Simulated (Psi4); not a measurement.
# CCSD/cc-pVTZ run of GaH2Br (SMILES [H][Ga]([H])[Br])

What is the energy change on altering one bond length of GaH2Br at CCSD/cc-pVTZ? 

The calculation is run with Psi4 1.11.

## (1) Starting point

GaH2Br: 4 atoms, total charge 0, spin state singlet. As SMILES, `[H][Ga]([H])[Br]`. The shape comes from GFN2-xTB, which is rough for such elements, and wasn't checked as a minimum.

Bond lengths: Ga1–Br4 2.264 Å, Ga1–H2 1.555 Å, Ga1–H3 1.555 Å. Angles: H2–Ga1–Br4 118.8°, H3–Ga1–Br4 118.8°, H2–Ga1–H3 122.4°.

## (2) The energy at CCSD/cc-pVTZ

Contents of calc.inp:

```
memory 1600 mb

molecule {
  Ga     0.18576008     0.31067097    -0.00204090
  H      3.12222440     0.20341012     0.02301686
  H     -1.29708911     2.84723145    -0.03792680
  Br    -2.01089536    -3.36131255     0.01695084
  units bohr
  symmetry c1
}

set globals {
  basis           cc-pVTZ
  puream          true
  e_convergence   1e-09
  d_convergence   1e-08
  scf_type        pk
  num_frozen_docc 18
}

energy("ccsd")
print_variables()
```

The run is started by

```sh
$ psi4 -i calc.inp -o calc.out -n 1
```

calc.out:

```text
[...]
  Running in c1 symmetry.
[...]
  Nuclear repulsion =  286.063230516386113
[...]
  Multiplicity = 1
[...]
  Nalpha       = 34
  Nbeta        = 34
[...]
    Number of basis functions: 114
[...]
   @RHF iter   1: -4495.74909906486846   -4.77996e+00   1.83158e-02 DIIS/ADIIS
[...]
   @RHF iter  11: -4496.96164423102709   -1.72804e-11   7.59076e-09 DIIS
[...]
    Orbital Energies [Eh]
    ---------------------
    Doubly Occupied:
       1A   -490.009061     2A   -378.845925     3A    -65.149933
       4A    -58.504614     5A    -58.504188     6A    -58.503993
       7A    -48.197451     8A    -42.526245     9A    -42.523604
      10A    -42.522747    11A     -9.823580    12A     -7.433042
      13A     -7.430206    14A     -7.429336    15A     -6.427710
      16A     -4.523654    17A     -4.518407    18A     -4.515998
      19A     -3.175410    20A     -3.174259    21A     -3.173150
      22A     -3.169887    23A     -3.169813    24A     -1.238392
      25A     -1.234735    26A     -1.230477    27A     -1.228290
      28A     -1.228193    29A     -0.994985    30A     -0.606524
      31A     -0.468628    32A     -0.457899    33A     -0.425842
      34A     -0.404934
[...]
  @RHF Final Energy: -4496.96164423102709
   => Energetics <=
    Nuclear Repulsion Energy =            286.0632305163861133
    One-Electron Energy =               -6840.5075237984292471
    Two-Electron Energy =                2057.4826490510154144
    Total Energy =                      -4496.9616442310270941
[...]
 Multipole Moments:
 ------------------------------------------------------------------------------------
     Multipole            Electronic (a.u.)      Nuclear  (a.u.)        Total (a.u.)
 ------------------------------------------------------------------------------------
 L = 1.  Multiply by 2.5417464519 to convert [e a0] to [Debye]
 Dipole X            :         -2.2347182            2.5678042            0.3330860
 Dipole Y            :         -3.7350780            4.2920798            0.5570018
 Dipole Z            :          0.0179075           -0.0212566           -0.0033491
 Magnitude           :                                                    0.6490058
[...]
      * MP2 total energy                      = -4497.348045727168937
[...]
      * CCSD total energy                     = -4497.369409046927103
[...]
```

Wall time 2.3 min (1 thread of Intel Xeon Platinum 8488C (Sapphire Rapids), shared host); peak memory 1.3 GiB.

## (3) The distorted shape, same level

Contents of brgah2.in:

```
memory 1.6 GB

molecule {
  Ga     0.679532     1.136002    -0.006105
  H      2.233442     1.079242     0.007155
  H     -0.105158     2.478292    -0.025095
  Br    -1.064120    -1.778730     0.008970
  symmetry c1
  no_reorient
  no_com
}

set {
  reference       rhf
  puream          true
  e_convergence   1e-09
  d_convergence   1e-08
  scf_type        pk
  num_frozen_docc 18
}

e_tot, wfn = energy('ccsd/cc-pVTZ', return_wfn=True)
print_variables()
```

The run is started by

```sh
$ psi4 -n 1 brgah2.in brgah2.out
```

brgah2.out:

```text
[...]
  Running in c1 symmetry.
[...]
  Nuclear repulsion =  198.826010622127683
[...]
  Multiplicity = 1
[...]
  Nalpha       = 34
  Nbeta        = 34
[...]
    Number of basis functions: 114
[...]
   @RHF iter   1: -4495.75383181587040   -5.40020e+00   1.77369e-02 DIIS/ADIIS
[...]
   @RHF iter  12: -4496.87141287213490   -6.36646e-12   9.66062e-10 DIIS
[...]
    Orbital Energies [Eh]
    ---------------------
    Doubly Occupied:
       1A   -489.946663     2A   -378.924545     3A    -65.086294
       4A    -58.441282     5A    -58.440360     6A    -58.440332
       7A    -48.273983     8A    -42.602490     9A    -42.600920
      10A    -42.598894    11A     -9.758717    12A     -7.368370
      13A     -7.364380    14A     -7.364249    15A     -6.503139
      16A     -4.598245    17A     -4.593979    18A     -4.590206
      19A     -3.111054    20A     -3.109348    21A     -3.109182
      22A     -3.103921    23A     -3.103919    24A     -1.311519
      25A     -1.310451    26A     -1.303654    27A     -1.303010
      28A     -1.299265    29A     -0.902040    30A     -0.646140
      31A     -0.505858    32A     -0.354546    33A     -0.351022
      34A     -0.350640
[...]
  @RHF Final Energy: -4496.87141287213490
   => Energetics <=
    Nuclear Repulsion Energy =            198.8260106221276828
    One-Electron Energy =               -6666.0496142929587222
    Two-Electron Energy =                1970.3521907986969381
    Total Energy =                      -4496.8714128721339875
[...]
 Multipole Moments:
 ------------------------------------------------------------------------------------
     Multipole            Electronic (a.u.)      Nuclear  (a.u.)        Total (a.u.)
 ------------------------------------------------------------------------------------
 L = 1.  Multiply by 2.5417464519 to convert [e a0] to [Debye]
 Dipole X            :         28.1397889          -26.5514533            1.5883356
 Dipole Y            :         47.0296983          -44.3744620            2.6552363
 Dipole Z            :         -0.2158558            0.2017377           -0.0141181
 Magnitude           :                                                    3.0940732
[...]
      * MP2 total energy                      = -4497.248918774697813
[...]
      * CCSD total energy                     = -4497.273877689299297
[...]
```

Run time: 2.1 min. Hardware: 1 thread of Intel Xeon Platinum 8488C (Sapphire Rapids), shared host; peak memory 1.3 GiB.

## (4) Results

At CCSD/cc-pVTZ, 18 core orbitals frozen:

```
                                                           quantity           value
                                          first shape: total energy  -4497.36941 Eh
                   first shape: HOMO energy (Hartree–Fock orbitals)       -11.02 eV
                   first shape: LUMO energy (Hartree–Fock orbitals)         0.87 eV
                 first shape: HOMO–LUMO gap (Hartree–Fock orbitals)        11.89 eV
          first shape: correlation energy (18 core orbitals frozen)      -407.8 mEh
                                         first shape: T1 diagnostic           0.010
                                      distorted shape: total energy  -4497.27388 Eh
               distorted shape: HOMO energy (Hartree–Fock orbitals)        -9.54 eV
               distorted shape: LUMO energy (Hartree–Fock orbitals)        -0.75 eV
             distorted shape: HOMO–LUMO gap (Hartree–Fock orbitals)         8.79 eV
      distorted shape: correlation energy (18 core orbitals frozen)      -402.5 mEh
                                     distorted shape: T1 diagnostic           0.016
energy change with the Ga1–Br4 bond stretched from 2.264 to 3.396 Å        2.600 eV
```

**Reading.** With the Ga1–Br4 bond stretched from 2.264 to 3.396 Å the energy rises by 2.60 eV (251 kJ/mol). The first shape isn't relaxed at this level, so the change isn't measured from a minimum.
